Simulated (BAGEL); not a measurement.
# C3H5Br (allyl bromide) at 3 levels

Aim: a comparison of 3 runs (HF/STO-3G, HF/3-21G, HF/6-31G*) of C3H5Br (allyl bromide). 

The calculation is run with BAGEL 1.2.2.

5 further runs of the same task are left out: 4 that didn't finish, 1 set aside as unsound or not needed.

## (1) The structure to begin with

C3H5Br: 9 atoms, total charge 0, spin state singlet. SMILES: `C=CCBr`. The C1–C2 distance was set to 2.917 Å, away from the relaxed value. At this shape a bond of the SMILES string is far longer than usual.

Bond lengths: C2–C3 1.478 Å, C3–Br4 1.962 Å, C1–H5 1.083 Å, C1–H6 1.085 Å, C2–H7 1.086 Å, C3–H8 1.088 Å, C3–H9 1.089 Å. Angles: C2–C3–Br4 110.8°, C2–C3–H8 112.4°, C2–C3–H9 112.6°, Br4–C3–H8 106.1°, Br4–C3–H9 104.4°, C3–C2–H7 116.3°, H8–C3–H9 110.0°, H5–C1–H6 117.1°.

## (2) A single-point energy at HF/STO-3G (density fitting with cc-pvqz-jkfit) (run 1)

Contents of input.json:

```json
{ "bagel": [

{
  "title": "molecule",
  "basis": "sto-3g",
  "df_basis": "cc-pvqz-jkfit",
  "angstrom": "true",
  "geometry": [
    { "atom": "C", "xyz": [   -1.082737,    2.707447,   -0.500346 ] },
    { "atom": "C", "xyz": [    0.342750,    0.164230,   -0.422840 ] },
    { "atom": "C", "xyz": [    0.141850,   -0.848590,    0.635190 ] },
    { "atom": "Br", "xyz": [   -0.595010,   -2.504330,   -0.115360 ] },
    { "atom": "H", "xyz": [   -0.897607,    3.435867,   -1.280516 ] },
    { "atom": "H", "xyz": [   -1.821617,    2.965337,    0.251744 ] },
    { "atom": "H", "xyz": [    1.069630,   -0.080720,   -1.192280 ] },
    { "atom": "H", "xyz": [   -0.565270,   -0.521580,    1.394200 ] },
    { "atom": "H", "xyz": [    1.075430,   -1.156050,    1.103410 ] }
  ]
},
{
  "title": "hf"
},
{
  "title": "print",
  "file": "orbitals.molden",
  "orbitals": "true"
}

]}
```

Launch:

```bash
$ BAGEL_NUM_THREADS=1 BAGEL input.json > input.out
```

Log:

```text
* using 1 threads per process

  ===============================================================
  ===============================================================

  *** Geometry ***

  { "atom" : "C", "xyz" : [     -2.046076,      5.116333,     -0.945517 ] },
  { "atom" : "C", "xyz" : [      0.647704,      0.310350,     -0.799052 ] },
  { "atom" : "C", "xyz" : [      0.268058,     -1.603603,      1.200335 ] },
  { "atom" : "Br", "xyz" : [     -1.124406,     -4.732498,     -0.217999 ] },
  { "atom" : "H", "xyz" : [     -1.696231,      6.492848,     -2.419825 ] },
  { "atom" : "H", "xyz" : [     -3.442357,      5.603675,      0.475727 ] },
  { "atom" : "H", "xyz" : [      2.021308,     -0.152539,     -2.253083 ] },
  { "atom" : "H", "xyz" : [     -1.068205,     -0.985643,      2.634656 ] },
  { "atom" : "H", "xyz" : [      2.032268,     -2.184618,      2.085143 ] },

  Number of auxiliary basis functions:      791

  Since a DF basis is specified, we compute 2- and 3-index integrals:
    o Being stored without compression. Storage requirement is 0.009 GB

  Number of basis functions:       38
  Number of electrons      :       58

    * METHOD: MOLECULE                             0.61

  *** RHF ***

  === Nuclear Repulsion ===
   194.5950009022

      * DIIS with orbital gradients will be used.

  === RHF iteration (sto-3g) ===
      0      -2659.32696069          0.00926554           0.08
      1      -2659.37865737          0.00302397           0.08
      2      -2659.38402920          0.00084633           0.08
      3      -2659.38501477          0.00029919           0.08
      4      -2659.38517136          0.00022661           0.08
      5      -2659.38531903          0.00015098           0.08
      6      -2659.38542527          0.00003481           0.08
      7      -2659.38542956          0.00001791           0.08
      8      -2659.38543020          0.00001366           0.08
      9      -2659.38543095          0.00000563           0.08
     10      -2659.38543108          0.00000158           0.08
     11      -2659.38543108          0.00000059           0.08
     12      -2659.38543108          0.00000028           0.08
     13      -2659.38543108          0.00000022           0.08
     14      -2659.38543108          0.00000014           0.08
     15      -2659.38543108          0.00000008           0.07
     16      -2659.38543108          0.00000005           0.08
     17      -2659.38543108          0.00000004           0.08
     18      -2659.38543108          0.00000002           0.08
     19      -2659.38543108          0.00000001           0.08
    * SCF iteration converged.

    * Permanent dipole moment:
           (   -0.214497,    -0.489671,    -0.244371) a.u.

    * METHOD: HF                                   1.72

    * METHOD: PRINT                                0.00

  ===============================================================
```

Run time: 2.5 s. Hardware: 1 thread of Arm Neoverse V2, shared host; peak memory 0.097 GiB.

## (3) The energy at HF/3-21G (density fitting with cc-pvqz-jkfit) (run 2)

Contents of job.json:

```json
{ "bagel": [

{
  "title": "molecule",
  "basis": "3-21g",
  "df_basis": "cc-pvqz-jkfit",
  "angstrom": true,
  "geometry": [
    { "atom": "C", "xyz": [   -1.082737,    2.707447,   -0.500346 ] },
    { "atom": "C", "xyz": [    0.342750,    0.164230,   -0.422840 ] },
    { "atom": "C", "xyz": [    0.141850,   -0.848590,    0.635190 ] },
    { "atom": "Br", "xyz": [   -0.595010,   -2.504330,   -0.115360 ] },
    { "atom": "H", "xyz": [   -0.897607,    3.435867,   -1.280516 ] },
    { "atom": "H", "xyz": [   -1.821617,    2.965337,    0.251744 ] },
    { "atom": "H", "xyz": [    1.069630,   -0.080720,   -1.192280 ] },
    { "atom": "H", "xyz": [   -0.565270,   -0.521580,    1.394200 ] },
    { "atom": "H", "xyz": [    1.075430,   -1.156050,    1.103410 ] }
  ]
},
{ "title": "hf" },
{ "title": "print", "file": "orbitals.molden", "orbitals": true }

]}
```

Launch:

```bash
$ BAGEL_NUM_THREADS=1 BAGEL job.json > job.out
```

Log:

```text
* using 1 threads per process

  ===============================================================
  ===============================================================

  *** Geometry ***

  { "atom" : "C", "xyz" : [     -2.046076,      5.116333,     -0.945517 ] },
  { "atom" : "C", "xyz" : [      0.647704,      0.310350,     -0.799052 ] },
  { "atom" : "C", "xyz" : [      0.268058,     -1.603603,      1.200335 ] },
  { "atom" : "Br", "xyz" : [     -1.124406,     -4.732498,     -0.217999 ] },
  { "atom" : "H", "xyz" : [     -1.696231,      6.492848,     -2.419825 ] },
  { "atom" : "H", "xyz" : [     -3.442357,      5.603675,      0.475727 ] },
  { "atom" : "H", "xyz" : [      2.021308,     -0.152539,     -2.253083 ] },
  { "atom" : "H", "xyz" : [     -1.068205,     -0.985643,      2.634656 ] },
  { "atom" : "H", "xyz" : [      2.032268,     -2.184618,      2.085143 ] },

  Number of auxiliary basis functions:      791

  Since a DF basis is specified, we compute 2- and 3-index integrals:
    o Being stored without compression. Storage requirement is 0.022 GB

  Number of basis functions:       59
  Number of electrons      :       58

    * METHOD: MOLECULE                             0.61

  *** RHF ***

  === Nuclear Repulsion ===
   194.5950009022

      * DIIS with orbital gradients will be used.

  === RHF iteration (3-21g) ===
      0      -2675.50111124          0.01024349           0.13
      1      -2675.55620157          0.00299159           0.12
      2      -2675.56294249          0.00132522           0.13
      3      -2675.56430424          0.00058039           0.12
      4      -2675.56500967          0.00042097           0.13
      5      -2675.56544320          0.00036303           0.13
      6      -2675.56611468          0.00025242           0.12
      7      -2675.56661942          0.00010532           0.13
      8      -2675.56665100          0.00007947           0.13
      9      -2675.56666792          0.00006616           0.12
[... 14 lines of this table left out ...]
     24      -2675.56670114          0.00000002           0.13
     25      -2675.56670114          0.00000002           0.12
     26      -2675.56670114          0.00000001           0.13
     27      -2675.56670114          0.00000001           0.13
    * SCF iteration converged.

    * Permanent dipole moment:
           (   -0.235142,    -0.672043,    -0.249536) a.u.

    * METHOD: HF                                   3.75

    * METHOD: PRINT                                0.01

  ===============================================================
```

It took 4.8 s on 1 thread of Arm Neoverse V2, shared host; peak memory 0.13 GiB.

## (4) A single-point energy at HF/6-31G(d) (density fitting with cc-pvqz-jkfit, spherical functions) (run 3)

Contents of input.json:

```json
{ "bagel" : [

{
  "title" : "molecule",
  "basis" : "6-31gs.json",
  "df_basis" : "cc-pvqz-jkfit",
  "angstrom" : true,
  "geometry" : [
    { "atom" : "C", "xyz" : [   -1.082737,    2.707447,   -0.500346 ] },
    { "atom" : "C", "xyz" : [    0.342750,    0.164230,   -0.422840 ] },
    { "atom" : "C", "xyz" : [    0.141850,   -0.848590,    0.635190 ] },
    { "atom" : "Br", "xyz" : [   -0.595010,   -2.504330,   -0.115360 ] },
    { "atom" : "H", "xyz" : [   -0.897607,    3.435867,   -1.280516 ] },
    { "atom" : "H", "xyz" : [   -1.821617,    2.965337,    0.251744 ] },
    { "atom" : "H", "xyz" : [    1.069630,   -0.080720,   -1.192280 ] },
    { "atom" : "H", "xyz" : [   -0.565270,   -0.521580,    1.394200 ] },
    { "atom" : "H", "xyz" : [    1.075430,   -1.156050,    1.103410 ] }
  ]
},
{
  "title" : "hf"
},
{
  "title" : "print",
  "file" : "orbitals.molden",
  "orbitals" : true
}

]}
```

The basis set 6-31G* is read from a file made from the Basis Set Exchange's data (not shown).

Launch:

```bash
$ BAGEL_NUM_THREADS=1 BAGEL input.json > input.out
```

Log:

```text
* using 1 threads per process

  ===============================================================
  ===============================================================

  *** Geometry ***

  { "atom" : "C", "xyz" : [     -2.046076,      5.116333,     -0.945517 ] },
  { "atom" : "C", "xyz" : [      0.647704,      0.310350,     -0.799052 ] },
  { "atom" : "C", "xyz" : [      0.268058,     -1.603603,      1.200335 ] },
  { "atom" : "Br", "xyz" : [     -1.124406,     -4.732498,     -0.217999 ] },
  { "atom" : "H", "xyz" : [     -1.696231,      6.492848,     -2.419825 ] },
  { "atom" : "H", "xyz" : [     -3.442357,      5.603675,      0.475727 ] },
  { "atom" : "H", "xyz" : [      2.021308,     -0.152539,     -2.253083 ] },
  { "atom" : "H", "xyz" : [     -1.068205,     -0.985643,      2.634656 ] },
  { "atom" : "H", "xyz" : [      2.032268,     -2.184618,      2.085143 ] },

  Number of auxiliary basis functions:      791

  Since a DF basis is specified, we compute 2- and 3-index integrals:
    o Being stored without compression. Storage requirement is 0.045 GB

  Number of basis functions:       84
  Number of electrons      :       58

    * METHOD: MOLECULE                             0.68

  *** RHF ***

  === Nuclear Repulsion ===
   194.5950009022

      * DIIS with orbital gradients will be used.

  === RHF iteration (6-31gs.json) ===
      0      -2688.18036977          0.00966699           0.19
      1      -2688.25777637          0.00310881           0.18
      2      -2688.26868725          0.00147824           0.18
      3      -2688.27125345          0.00059494           0.18
      4      -2688.27242302          0.00043224           0.18
      5      -2688.27325021          0.00036383           0.18
      6      -2688.27414475          0.00027878           0.18
      7      -2688.27511857          0.00013293           0.18
      8      -2688.27524545          0.00006692           0.18
      9      -2688.27527191          0.00005050           0.18
[... 19 lines of this table left out ...]
     29      -2688.27530453          0.00000002           0.18
     30      -2688.27530453          0.00000002           0.18
     31      -2688.27530453          0.00000001           0.18
     32      -2688.27530453          0.00000001           0.18
    * SCF iteration converged.

    * Permanent dipole moment:
           (   -0.281026,    -0.744192,    -0.299427) a.u.

    * METHOD: HF                                   6.28

    * METHOD: PRINT                                0.01

  ===============================================================
```

It took 7.2 s on 1 thread of Arm Neoverse V2, shared host; peak memory 0.18 GiB.

## (5) All runs side by side

```
run                                                                level   energy (Eh)  dipole moment (D)  HOMO energy (eV)  LUMO energy (eV)  wall time
  1                       HF/STO-3G (density fitting with cc-pvqz-jkfit)  -2659.385431               1.49             -5.92              5.68      2.5 s
  2                        HF/3-21G (density fitting with cc-pvqz-jkfit)  -2675.566701               1.92             -7.40              1.97      4.8 s
  3  HF/6-31G* (density fitting with cc-pvqz-jkfit, spherical functions)  -2688.275305               2.16             -7.79              1.83      7.2 s
```

## (6) What came out

| quantity | value |
| --- | --- |
| run 3: total energy | -2688.27530 Eh |
| run 3: dipole moment | 2.16 D |
| run 3: HOMO energy | -7.79 eV |
| run 3: LUMO energy | 1.83 eV |
| run 3: HOMO–LUMO gap | 9.62 eV |

What this shows: The dipole moment (its size) runs from 1.49 D (HF/STO-3G) to 2.16 D (HF/6-31G*). The HOMO–LUMO gap runs from 9.38 eV (HF/3-21G) to 11.60 eV (HF/STO-3G). In run 1 the basis is minimal, so the values are rough. In runs 1, 2, 3 a closed-shell determinant meets a far-stretched bond, which it describes badly. All runs together took 15 s, the longest 7.2 s.
